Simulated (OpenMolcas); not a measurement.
**C: a chain of runs**

We compute a series of 9 runs (ROHF/6-31G*, CASSCF(4,4)/6-31G*, CASPT2(4,4)/6-31G*, CASPT2[IPEA 0](4,4)/6-31G*, SC-NEVPT2(4,4)/6-31G*, PC-NEVPT2(4,4)/6-31G*, MC-PDFT[tPBE](4,4)/6-31G*, MC-PDFT[ftPBE](4,4)/6-31G*, and more) of C. 

Program for the calculation: OpenMolcas 26.06.

52 further runs of the same task are left out: 52 set aside as unsound or not needed.

**1. The energy at ROHF/6-31G(d) (spherical functions) (run 1)**

step1.input

```
&GATEWAY
  BASLIB=$CurrDir
  BASISSET
  C.6-31Gs....
  C1 0.000000 0.000000 0.000000 angstrom
  End of Basis

&SEWARD

&SCF
  UHF
  SPIN=3
  PRORBITALS=0

&RASSCF
  FILEORB=$Project.UnaOrb
  SPIN=3
  NACTEL=2 0 0
  INACTIVE=2
  RAS2=2
  OUTORBITALS=Canonical
  ORBLISTING=Nothing
```

The basis set 6-31G* is read from a file made from the Basis Set Exchange's data (not shown).

Started as:

```bash
$ export MOLCAS_MEM=1860
$ pymolcas step1.input > step1.log
```

The log of the run:

```text
--- Start Module: gateway ---
[...]
--- Stop Module: gateway /rc=_RC_ALL_IS_WELL_ ---
[...]
      Basis functions           14
[...]
--- Start Module: scf ---
[...]
       Convergence after  20 Iterations
[...]
::    Total SCF energy                                -37.6805766559
[...]
      Total spin, S                                     1.0015693819
[...]
--- Stop Module: scf /rc=_RC_ALL_IS_WELL_ ---
[...]
--- Start Module: rasscf ---
[...]
      Number of active orbitals                  2
[...]
      Spin quantum number                      1.0
[...]
      Active orbitals                            2
[...]
      Number of CSFs                             1
[...]
      Number of root(s) required                 1
[...]
      Convergence after  7 iterations
[...]
      printout of CI-coefficients larger than  0.05 for root  1
      energy=     -37.676885
      conf/sym  11     Coeff  Weight
             1  uu   1.00000 1.00000
      Natural orbitals and occupation numbers for root  1
      sym 1:   1.000000   1.000000
      ************************************************************************************************************************
      *                                                    Final results                                                     *
[...]
::    RASSCF root number  1 Total energy:    -37.67688504
[...]
      Total electronic charge=    6.000000
      Total            charge=   -0.000000
[...]
      Dipole Moment (debye):
      Origin of the operator (angstrom)=    0.0000    0.0000    0.0000
                   X=  1.1630E-13               Y=  9.0913E-14               Z= -4.9633E-15           Total=  1.4770E-13
      Quadrupole Moment (debye*angstrom):
[...]
--- Stop Module: rasscf /rc=_RC_ALL_IS_WELL_ ---
[...]
```

It took 4.5 s on 1 thread of AMD EPYC 7R43 (Zen 3), shared host; peak memory 0.37 GiB.

**2. The C atom: a single-point energy at CASSCF(4,4)/6-31G(d) (spherical functions) (run 2)**

step2.inp

```
* C CASSCF
>>> EXPORT MOLCAS_PRINT=2

&GATEWAY
  BasLib
  $CurrDir
  BasisSet
  C.6-31Gs....
  C1 0.000000 0.000000 0.000000 angstrom
  End of Basis

&SEWARD

&RASSCF
  FileOrb
  $CurrDir/step1.RasOrb
  Spin
  3
  Nactel
  4 0 0
  Inactive
  1
  Ras2
  4
  OrbListing
  Nothing
  OrbAppear
  Compact
```

The basis set 6-31G* is read from a file made from the Basis Set Exchange's data (not shown).

Run the same way, it converges to -37.69576 Eh (log not shown).

Runs 3 to 7 aren't shown in full; the table further down has their settings and results.

**3. The C atom: a single-point energy at MC-PDFT[ftPBE](4,4)/6-31G(d) (spherical functions) (run 8)**

step8.input

```
&GATEWAY
BasLib = $CurrDir
BasisSet
C.6-31Gs....
C1 0.000000 0.000000 0.000000 angstrom
End of Basis
&SEWARD
&RASSCF
FileOrb = $CurrDir/step2.RasOrb
Spin = 3
Nactel = 4 0 0
Inactive = 1
Ras2 = 4
OrbListing = Nothing
OrbAppear = Compact
&MCPDFT
KSDFT = FT:PBE
```

The basis set 6-31G* is read from a file made from the Basis Set Exchange's data (not shown).

Run the same way, it converges to -37.79252 Eh (log not shown).

**4. The C atom: a single-point energy at MRCI(4,4)/6-31G(d) (spherical functions) (run 9)**

step9.input

```
* C MRCI
>>> EXPORT MOLCAS_PRINT=2

&GATEWAY
  BasLib = $CurrDir
  BasisSet
  C.6-31Gs....
  C1 0.000000 0.000000 0.000000 angstrom
  End of Basis

&SEWARD

&RASSCF
  FileOrb = $CurrDir/step2.RasOrb
  Spin = 3
  Nactel = 4 0 0
  Inactive = 1
  Ras2 = 4
  OrbListing = Nothing
  OrbAppear = Compact

&MOTRA
  LumOrb
  Frozen = 1

&GUGA
  Electrons = 4
  Spin = 3
  Inactive = 0
  Active = 4
  CIAll = 1

&MRCI
  SDCI
```

The basis set 6-31G* is read from a file made from the Basis Set Exchange's data (not shown).

Run the same way, it converges to -37.75131 Eh (log not shown).

**5. All runs side by side**

| run | level | active rule | inactive | energy (Eh) | dipole moment (D) of the reference | wall time |
| --- | --- | --- | --- | --- | --- | --- |
| 1 | ROHF/6-31G* (spherical functions) | – | – | -37.676885 | 0.00 | 4.5 s |
| 2 | CASSCF(4,4)/6-31G* (spherical functions) | full valence | 1 | -37.695762 | 0.00 | 2.9 s |
| 3 | CASPT2(4,4)/6-31G* (spherical functions) | full valence | 1 | -37.740606 | 0.00 | 3 s |
| 4 | CASPT2[IPEA 0](4,4)/6-31G* (spherical functions) | full valence | 1 | -37.744712 | 0.00 | 2.9 s |
| 5 | SC-NEVPT2(4,4)/6-31G* (spherical functions) | full valence | 1 | -37.739409 | 0.00 | 3.3 s |
| 6 | PC-NEVPT2(4,4)/6-31G* (spherical functions) | full valence | 1 | -37.739468 | 0.00 | 3.3 s |
| 7 | MC-PDFT[tPBE](4,4)/6-31G* (spherical functions) | full valence | 1 | -37.781122 | 0.00 | 3.3 s |
| 8 | MC-PDFT[ftPBE](4,4)/6-31G* (spherical functions) | full valence | 1 | -37.792525 | 0.00 | 3.6 s |
| 9 | MRCI(4,4)/6-31G* (spherical functions) | full valence | 1 | -37.751312 | 0.00 | 3.3 s |

**6. What came out**

| quantity | value |
| --- | --- |
| C atom, run 9: total energy | -37.75131 Eh |
| C atom, run 9: dipole moment (CASSCF density) | 0.00 D |

What this shows: Below the ROHF energy at the same shape and in the same basis (6-31G*): CASSCF(4,4) -18.9 mEh; CASPT2(4,4) -63.7 mEh; CASPT2[IPEA 0](4,4) -67.8 mEh; SC-NEVPT2(4,4) -62.5 mEh; PC-NEVPT2(4,4) -62.6 mEh; MRCI(4,4) -74.4 mEh. Active-space methods hold only the correlation inside their space unless a perturbation or CI step follows. All runs together took 30 s, the longest 4.5 s.
